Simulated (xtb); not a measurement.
**GFN2-xTB run of CH3ClS2Si (SMILES Cl[SiH]1SCS1)**

What is the vertical ionisation energy of CH3ClS2Si at GFN2-xTB? 

The results are computed with xtb 6.7.1 later snapshot.

## Step 1: The structure to begin with

The species is CH3ClS2Si (8 atoms), meant as a singlet with charge 0. SMILES: `Cl[SiH]1SCS1`. The shape is that of a GFN2-xTB optimisation.

Bond lengths: Cl1–Si2 1.997 Å, Si2–S3 2.152 Å, S3–C4 1.827 Å, Si2–S5 2.152 Å, C4–S5 1.827 Å, Si2–H6 1.449 Å, C4–H7 1.087 Å, C4–H8 1.087 Å. Some angles: Cl1–Si2–S3 116.4°, Cl1–Si2–S5 116.3°, S3–Si2–S5 85.1°, Si2–S3–C4 84.6°, S3–C4–S5 105.6°, Si2–S5–C4 84.6°, Cl1–Si2–H6 113.1°, S3–Si2–H6 111.5°, S5–Si2–H6 111.4°, S3–C4–H7 110.2°.

## Step 2: Energy and one-electron properties at GFN2-xTB

Input file xcontrol:

```
$cube
   step=0.35
$write
   density=true
$end
```

Input file input.xyz:

```xyz
8

Cl    -1.90311     0.96540     2.08905
Si    -0.18503     0.68448     1.11100
S     -0.21708     1.06240    -1.00767
C      0.27007    -0.69234    -1.15192
S      0.27654    -1.34284     0.55501
H      0.94545     1.32794     1.74934
H      1.26387    -0.77079    -1.58581
H     -0.45070    -1.23425    -1.75900
```

On the command line:

```bash
$ xtb input.xyz -I xcontrol --gfn 2 -u 0 --sp > out.txt
```

The log of the run:

```text
* xtb version 6.7.1
[...]
          :  # basis functions                  47          :
[...]
          :  # electrons                        30          :
[...]
          :  Hamiltonian                  GFN2-xTB          :
[...]
          :  net charge                          0          :
          :  unpaired electrons                  0          :
[...]
   *** convergence criteria satisfied after 15 iterations ***
[...]
         ::                     SUMMARY                     ::
         :::::::::::::::::::::::::::::::::::::::::::::::::::::
         :: total energy             -16.514798793789 Eh    ::
         :: gradient norm              0.000693593059 Eh/a0 ::
         :: HOMO-LUMO gap              3.449412069830 eV    ::
         ::.................................................::
         :: SCC energy               -16.596929790781 Eh    ::
         :: -> isotropic ES            0.029312424430 Eh    ::
         :: -> anisotropic ES          0.000722565622 Eh    ::
         :: -> anisotropic XC          0.002948921345 Eh    ::
         :: -> dispersion             -0.008063086095 Eh    ::
         :: repulsion energy           0.082130996992 Eh    ::
         :: add. restraining           0.000000000000 Eh    ::
         :: total charge               0.000000000000 e     ::
         :::::::::::::::::::::::::::::::::::::::::::::::::::::
[...]
        15        2.0000           -0.3922380             -10.6733 (HOMO)
        16                         -0.2654744              -7.2239 (LUMO)
[...]
     #   Z          covCN         q      C6AA      α(0)
     1  17          0.805    -0.147   103.638    15.573
     2  14          3.556     0.553    97.576    19.019
     3  16          2.068    -0.280   153.124    20.827
     4   6          3.867     0.037    19.910     6.345
     5  16          2.068    -0.280   153.153    20.829
     6   1          0.922    -0.007     3.177     2.788
     7   1          0.925     0.060     2.200     2.320
     8   1          0.925     0.063     2.165     2.301
[...]
     #   Z sym  total        # sym  WBO       # sym  WBO       # sym  WBO
 ---------------------------------------------------------------------------
     1  17      1.345 --     2      1.177
     2  14      3.954 --     1      1.177     3      0.964     5      0.964
                             6      0.847
     3  16      2.165 --     4      1.013     2      0.964
     4   6      3.969 --     5      1.013     3      1.013     8      0.978
                             7      0.977
     5  16      2.165 --     4      1.013     2      0.964
     6   1      1.000 --     2      0.847
     7   1      0.996 --     4      0.977
     8   1      0.996 --     4      0.978
 ---------------------------------------------------------------------------
[...]
molecular dipole:
                 x           y           z       tot (Debye)
 q only:        0.400       0.298       0.329
   full:        0.283       0.236       0.269       1.159
molecular quadrupole (traceless):
[...]
          | TOTAL ENERGY              -16.514798793789 Eh   |
          | GRADIENT NORM               0.000693593059 Eh/α |
          | HOMO-LUMO GAP               3.449412069830 eV   |
           -------------------------------------------------
[...]
```

Standard error:

```text
normal termination of xtb
```

It took 0.4 s on 1 thread of Arm Neoverse V2, shared host.

Atomic charges (e):

| atom | Mulliken |
| --- | --- |
| Cl1 | -0.147 |
| Si2 | +0.553 |
| S3 | -0.280 |
| C4 | +0.037 |
| S5 | -0.280 |
| H6 | -0.007 |
| H7 | +0.060 |
| H8 | +0.063 |

## Step 3: The doublet cation at the same level

Input file xtb.inp:

```
$chrg 1
$spin 1
$cube
   step=0.4
$write
   density=true
   spin density=true
$end
```

Input file geom.xyz:

```xyz
8

Cl    -1.90311000     0.96540000     2.08905000
Si    -0.18503000     0.68448000     1.11100000
S     -0.21708000     1.06240000    -1.00767000
C      0.27007000    -0.69234000    -1.15192000
S      0.27654000    -1.34284000     0.55501000
H      0.94545000     1.32794000     1.74934000
H      1.26387000    -0.77079000    -1.58581000
H     -0.45070000    -1.23425000    -1.75900000
```

On the command line:

```bash
$ xtb geom.xyz -I xtb.inp > run.log
```

The log of the run:

```text
* xtb version 6.7.1
[...]
          :  # basis functions                  47          :
[...]
          :  # electrons                        29          :
[...]
          :  Hamiltonian                  GFN2-xTB          :
[...]
          :  net charge                          1          :
          :  unpaired electrons                  1          :
[...]
   *** convergence criteria satisfied after 17 iterations ***
[...]
         ::                     SUMMARY                     ::
         :::::::::::::::::::::::::::::::::::::::::::::::::::::
         :: total energy             -16.025373818319 Eh    ::
         :: gradient norm              0.053196729920 Eh/a0 ::
         :: HOMO-LUMO gap              3.741575971349 eV    ::
         ::.................................................::
         :: SCC energy               -16.107504815311 Eh    ::
         :: -> isotropic ES            0.114310172107 Eh    ::
         :: -> anisotropic ES         -0.003722196742 Eh    ::
         :: -> anisotropic XC         -0.006012426092 Eh    ::
         :: -> dispersion             -0.007276779248 Eh    ::
         :: repulsion energy           0.082130996992 Eh    ::
         :: add. restraining           0.000000000000 Eh    ::
         :: total charge               1.000000000000 e     ::
         :::::::::::::::::::::::::::::::::::::::::::::::::::::
[...]
        15        1.0133           -0.5856179             -15.9355 (HOMO)
        16                         -0.4481176             -12.1939 (LUMO)
[...]
     #   Z          covCN         q      C6AA      α(0)
     1  17          0.805     0.015    98.642    15.193
     2  14          3.556     0.533    98.090    19.069
     3  16          2.068     0.060   138.606    19.815
     4   6          3.867    -0.053    21.486     6.592
     5  16          2.068     0.060   138.616    19.816
     6   1          0.922     0.072     2.062     2.246
     7   1          0.925     0.157     1.348     1.816
     8   1          0.925     0.156     1.350     1.817
[...]
     #   Z sym  total        # sym  WBO       # sym  WBO       # sym  WBO
 ---------------------------------------------------------------------------
     1  17      1.550 --     2      1.375
     2  14      3.926 --     1      1.375     3      0.858     5      0.857
                             6      0.826
     3  16      2.462 --     4      1.059     2      0.858     5      0.374
     4   6      3.959 --     5      1.059     3      1.059     8      0.919
                             7      0.918
     5  16      2.461 --     4      1.059     2      0.857     3      0.374
     6   1      0.994 --     2      0.826
     7   1      0.973 --     4      0.918
     8   1      0.973 --     4      0.919
 ---------------------------------------------------------------------------
[...]
molecular dipole:
                 x           y           z       tot (Debye)
 q only:        0.109       0.343       0.492
   full:       -0.280       0.393       0.691       2.141
molecular quadrupole (traceless):
[...]
          | TOTAL ENERGY              -16.025373818319 Eh   |
          | GRADIENT NORM               0.053196729920 Eh/α |
          | HOMO-LUMO GAP               3.741575971349 eV   |
           -------------------------------------------------
[...]
```

Standard error:

```text
normal termination of xtb
```

Run time: 0.31 s. Hardware: 1 thread of Arm Neoverse V2, shared host.

Atomic charges (e):

| atom | Mulliken |
| --- | --- |
| Cl1 | +0.015 |
| Si2 | +0.533 |
| S3 | +0.060 |
| C4 | -0.053 |
| S5 | +0.060 |
| H6 | +0.072 |
| H7 | +0.157 |
| H8 | +0.156 |

## Step 4: Outcome

Level: GFN2-xTB.

```
                                          quantity          value
                   singlet CH3ClS2Si: total energy   -16.51480 Eh
                  singlet CH3ClS2Si: dipole moment         1.16 D
                    singlet CH3ClS2Si: HOMO energy      -10.67 eV
                    singlet CH3ClS2Si: LUMO energy       -7.22 eV
                  singlet CH3ClS2Si: HOMO–LUMO gap        3.45 eV
              singlet CH3ClS2Si: dispersion energy  -21.17 kJ/mol
 singlet CH3ClS2Si: mean polarisability (D4 model)     90.0 bohr³
                      doublet cation: total energy   -16.02537 Eh
       doublet cation: HOMO energy (partly filled)      -15.94 eV
                       doublet cation: LUMO energy      -12.19 eV
                 doublet cation: dispersion energy  -19.11 kJ/mol
    doublet cation: mean polarisability (D4 model)     86.4 bohr³
vertical ionisation energy (to the doublet cation)      13.318 eV
```

In words: The vertical ionisation energy comes to 13.32 eV (1285 kJ/mol). No empirical shift is applied, and without it xTB methods put this difference several eV too high. Mulliken charges (doublet cation) run from -0.05 on C4 to +0.53 on Si2.
